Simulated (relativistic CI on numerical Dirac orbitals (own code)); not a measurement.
# Ds⁺: one ion under different settings, part 2 of 2

How much do the settings matter for Ds⁺? One ion, several inputs.

Calculated with an in-house relativistic CI code, version 3; Dirac-Coulomb-Breit CI, KLI orbitals optimised for each configuration.

### 6 QED terms off

Input settings:

```ini
atom Ds  Z=110  charge=1  electrons=109
nucleus A=282  rms_radius_fm=6.0522
hamiltonian dirac-coulomb  breit=on  qed=off  c_scale=1
orbitals kli  potential=per-configuration
slater_scale 1
correlation none
mixing on
grid step=0.0125 r_max=161.8
scf mixing=0.4 start=green max_iterations=150 tolerance=2e-08 node_fill=0.05
configurations
  [Rn] 5f14 6d7 7s2
  [Rn] 5f14 6d8 7s
  [Rn] 5f14 6d9
end
```

From the record:

```text
{
  "status": "converged",
  "levels [i, E_cm, J2, conf, term, w_term]": [
    [0, 0, 9, "6d7 7s2", "4F", 0.7281],
    [1, 3827.8853, 3, "6d7 7s2", "2P", 0.4442],
    [2, 7846.2648, 5, "6d7 7s2", "2D", 0.4071],
    [3, 11628.414, 9, "6d8 7s", "4F", 0.9347],
    [4, 14679.266, 7, "6d7 7s2", "4F", 0.8771],
    [5, 19477.601, 3, "6d7 7s2", "4F", 0.2919],
    [6, 19683.007, 7, "6d8 7s", "4F", 0.699],
    [7, 20551.183, 1, "6d7 7s2", "2P", 0.5539],
    "... 22 more rows left out ..."
  ],
  "total_energy [Ha]": -44961.94458,
  "n_levels_all": 37,
  "overlap": 2.98433e-11,
  "scf_iterations": [12, 13, 13],
  "orbital_energies [Ha]": {"1s": -6688.75, "2s": -1346.6, "2p1/2": -1311.12, "2p3/2": -952.491, "3s": -359.089, "3p1/2": -341.722, "3p3/2": -255.449, "3d3/2": -228.161, "3d5/2": -213.076, "4s": -101.766, "4p1/2": -93.307, "4p3/2": -68.8894, "4d3/2": -55.7132, "4d5/2": -51.6848, "4f5/2": -34.4011, "4f7/2": -33.2268, "5s": -26.0392, "5p1/2": -22.3089, "5p3/2": -15.5025, "5d3/2": -10.0634, "5d5/2": -9.0912, "5f5/2": -2.75476, "5f7/2": -2.56098, "6s": -4.92297, "6p1/2": -3.62448, "6p3/2": -2.27862, "6d3/2": -0.847009, "6d5/2": -0.747592, "7s": -0.813308},
  "configurations [conf, odd, states, E_av_Ha, breit_Ha, qed_Ha]": [
    ["6d7 7s2", 0, 120, -45035.92914, 74.13, 0],
    ["6d8 7s", 0, 90, -45035.90359, 74.13, 0],
    ["6d9", 0, 10, -45035.83338, 74.13, 0]
  ],
  "scf_steps of the first configuration [iteration, E_Ha, residual, outer_eigenvalue_Ha]": [
    [1, -44987.12411, 3.01, -1.322],
    [2, -45030.10107, 1.35, -0.7933],
    [3, -45034.81874, 0.576, -0.7677],
    [4, -45035.8476, 0.177, -0.8083],
    [5, -45035.9212, 0.028, -0.8112],
    [6, -45035.92823, 0.00288, -0.8117],
    [7, -45035.92912, 0.000675, -0.8133],
    [8, -45035.92918, 0.000437, -0.8134],
    [9, -45035.92915, 5.24e-05, -0.8133],
    [10, -45035.92914, 3.15e-06, -0.8133],
    [11, -45035.92914, 4.27e-07, -0.8133],
    [12, -45035.92914, 1.6e-08, -0.8133]
  ]
}
```

It took 0.89 s on 1 thread, shared host.

### 7 Slater scale 2

Input settings:

```ini
atom Ds  Z=110  charge=1  electrons=109
nucleus A=282  rms_radius_fm=6.0522
hamiltonian dirac-coulomb  breit=on  qed=on  c_scale=1
orbitals kli  potential=per-configuration
slater_scale 2
correlation none
mixing on
grid step=0.0125 r_max=161.8
scf mixing=0.4 start=green max_iterations=62 tolerance=2e-08 node_fill=0.05
configurations
  [Rn] 5f14 6d7 7s2
  [Rn] 5f14 6d8 7s
  [Rn] 5f14 6d9
end
```

From the record:

```text
{
  "status": "converged",
  "levels [i, E_cm, J2, conf, term, w_term]": [
    [0, 0, 9, "6d7 7s2", "4F", 0.8378],
    [1, 5081.9925, 3, "6d7 7s2", "2P", 0.3897],
    [2, 7668.1416, 5, "6d7 7s2", "2D", 0.3371],
    [3, 11096.802, 9, "6d8 7s", "4F", 0.963],
    [4, 13978.546, 7, "6d7 7s2", "4F", 0.9407],
    [5, 20944.356, 3, "6d7 7s2", "4F", 0.3444],
    [6, 21313.949, 7, "6d8 7s", "4F", 0.9228],
    [7, 23598.809, 1, "6d7 7s2", "2P", 0.613],
    "... 22 more rows left out ..."
  ],
  "total_energy [Ha]": -44908.795602,
  "n_levels_all": 37,
  "overlap": 2.98433e-11,
  "scf_iterations": [12, 13, 13],
  "orbital_energies [Ha]": {"1s": -6688.75, "2s": -1346.6, "2p1/2": -1311.12, "2p3/2": -952.491, "3s": -359.089, "3p1/2": -341.722, "3p3/2": -255.449, "3d3/2": -228.161, "3d5/2": -213.076, "4s": -101.766, "4p1/2": -93.307, "4p3/2": -68.8894, "4d3/2": -55.7132, "4d5/2": -51.6848, "4f5/2": -34.4011, "4f7/2": -33.2268, "5s": -26.0392, "5p1/2": -22.3089, "5p3/2": -15.5025, "5d3/2": -10.0634, "5d5/2": -9.0912, "5f5/2": -2.75476, "5f7/2": -2.56098, "6s": -4.92297, "6p1/2": -3.62448, "6p3/2": -2.27862, "6d3/2": -0.847009, "6d5/2": -0.747592, "7s": -0.813308},
  "configurations [conf, odd, states, E_av_Ha, breit_Ha, qed_Ha]": [
    ["6d7 7s2", 0, 120, -45035.92914, 74.13, 53.21],
    ["6d8 7s", 0, 90, -45035.90359, 74.13, 53.21],
    ["6d9", 0, 10, -45035.83338, 74.13, 53.21]
  ],
  "scf_steps of the first configuration [iteration, E_Ha, residual, outer_eigenvalue_Ha]": [
    [1, -44987.12411, 3.01, -1.322],
    [2, -45030.10107, 1.35, -0.7933],
    [3, -45034.81874, 0.576, -0.7677],
    [4, -45035.8476, 0.177, -0.8083],
    [5, -45035.9212, 0.028, -0.8112],
    [6, -45035.92823, 0.00288, -0.8117],
    [7, -45035.92912, 0.000675, -0.8133],
    [8, -45035.92918, 0.000437, -0.8134],
    [9, -45035.92915, 5.24e-05, -0.8133],
    [10, -45035.92914, 3.15e-06, -0.8133],
    [11, -45035.92914, 4.27e-07, -0.8133],
    [12, -45035.92914, 1.6e-08, -0.8133]
  ]
}
```

Wall time 0.9 s (1 thread, shared host).

This setting is unsound; the numbers are not properties of the ion.

### 8 End of the grid 24.27

Input settings:

```ini
atom Ds  Z=110  charge=1  electrons=109
nucleus A=282  rms_radius_fm=6.0522
hamiltonian dirac-coulomb  breit=on  qed=on  c_scale=1
orbitals kli  potential=per-configuration
slater_scale 1
correlation none
mixing on
grid step=0.0125 r_max=24.27
scf mixing=0.4 start=green max_iterations=73 tolerance=2e-08 node_fill=0.05
configurations
  [Rn] 5f14 6d7 7s2
  [Rn] 5f14 6d8 7s
  [Rn] 5f14 6d9
end
```

From the record:

```text
{
  "status": "converged",
  "levels [i, E_cm, J2, conf, term, w_term]": [
    [0, 0, 9, "6d7 7s2", "4F", 0.727],
    [1, 3733.6207, 3, "6d7 7s2", "2P", 0.4416],
    [2, 7693.1492, 5, "6d7 7s2", "2D", 0.4033],
    [3, 11151.835, 9, "6d8 7s", "4F", 0.9358],
    [4, 14697.37, 7, "6d7 7s2", "4F", 0.8698],
    [5, 19235.784, 7, "6d8 7s", "4F", 0.6973],
    [6, 19405.589, 3, "6d7 7s2", "4F", 0.2775],
    [7, 20500.56, 1, "6d7 7s2", "2P", 0.5532],
    "... 22 more rows left out ..."
  ],
  "total_energy [Ha]": -44908.734534,
  "n_levels_all": 37,
  "overlap": 2.98439e-11,
  "scf_iterations": [12, 13, 13],
  "orbital_energies [Ha]": {"1s": -6688.75, "2s": -1346.6, "2p1/2": -1311.12, "2p3/2": -952.491, "3s": -359.089, "3p1/2": -341.722, "3p3/2": -255.449, "3d3/2": -228.161, "3d5/2": -213.076, "4s": -101.766, "4p1/2": -93.307, "4p3/2": -68.8894, "4d3/2": -55.7132, "4d5/2": -51.6848, "4f5/2": -34.4011, "4f7/2": -33.2268, "5s": -26.0392, "5p1/2": -22.3089, "5p3/2": -15.5025, "5d3/2": -10.0634, "5d5/2": -9.0912, "5f5/2": -2.75476, "5f7/2": -2.56098, "6s": -4.92297, "6p1/2": -3.62448, "6p3/2": -2.27862, "6d3/2": -0.847009, "6d5/2": -0.747592, "7s": -0.813308},
  "configurations [conf, odd, states, E_av_Ha, breit_Ha, qed_Ha]": [
    ["6d7 7s2", 0, 120, -45035.92914, 74.13, 53.21],
    ["6d8 7s", 0, 90, -45035.90359, 74.13, 53.21],
    ["6d9", 0, 10, -45035.83338, 74.13, 53.21]
  ],
  "scf_steps of the first configuration [iteration, E_Ha, residual, outer_eigenvalue_Ha]": [
    [1, -44987.12411, 3.01, -1.322],
    [2, -45030.10107, 1.35, -0.7933],
    [3, -45034.81929, 0.576, -0.7677],
    [4, -45035.85042, 0.174, -0.8085],
    [5, -45035.9212, 0.028, -0.8112],
    [6, -45035.92824, 0.00288, -0.8117],
    [7, -45035.92913, 0.000664, -0.8133],
    [8, -45035.92918, 0.00043, -0.8134],
    [9, -45035.92915, 5.19e-05, -0.8133],
    [10, -45035.92914, 2.64e-06, -0.8133],
    [11, -45035.92914, 4.26e-07, -0.8133],
    [12, -45035.92914, 1.31e-08, -0.8133]
  ]
}
```

Wall time 0.84 s (1 thread, shared host).

The value lies outside the usual range, yet the result is unchanged in this case.

### 9 Comparison

This closing draws on all 2 parts.

| setting | total energy less usual (Ha) | largest shift of a level among the lowest eight of both runs, same label and place (cm⁻¹) | SCF iterations | time | lowest level | kind of change |
| --- | --- | --- | --- | --- | --- | --- |
| usual | 0 | 0 | 38 | 0.92 s | 6d7 7s2 4F9/2 | - |
| Breit term off | -74.1 | 578 | 38 | 0.75 s | 6d7 7s2 4F9/2 | model term |
| end of the grid 242.7 | 0 | 0 | 38 | 0.92 s | 6d7 7s2 4F9/2 | numerical |
| Slater scale 1.2, tolerance 1e-05, Breit term off | -74.1 | 1200 | 30 | 0.81 s | 6d7 7s2 4F9/2 | model term |
| QED terms off | -53.2 | 477 | 38 | 0.89 s | 6d7 7s2 4F9/2 | model term |
| Slater scale 2 | -0.0611 | 3100 | 38 | 0.9 s | 6d7 7s2 4F9/2 | unsound |
| end of the grid 24.27 | 0 | 0 | 38 | 0.84 s | 6d7 7s2 4F9/2 | extreme, harmless here |

### 10 Results

```
                    quantity           value
lowest level, usual settings   6d7 7s2 4F9/2
                total energy  -44908.7345 Ha
            first excitation     3733.6 cm⁻¹
```

**Reading.** Among the runs whose levels can be followed, they move most under «Slater scale 2» (unsound), by up to 3100 cm⁻¹. No visible change in the result comes from «end of the grid 242.7» or «end of the grid 24.27». Only the listed configurations are in the model. In a near-neutral ion this small CI can misplace whole configurations by 10,000 cm⁻¹ or more, above all where the count of f electrons changes. The first configuration was taken from a lighter ion with as many electrons.
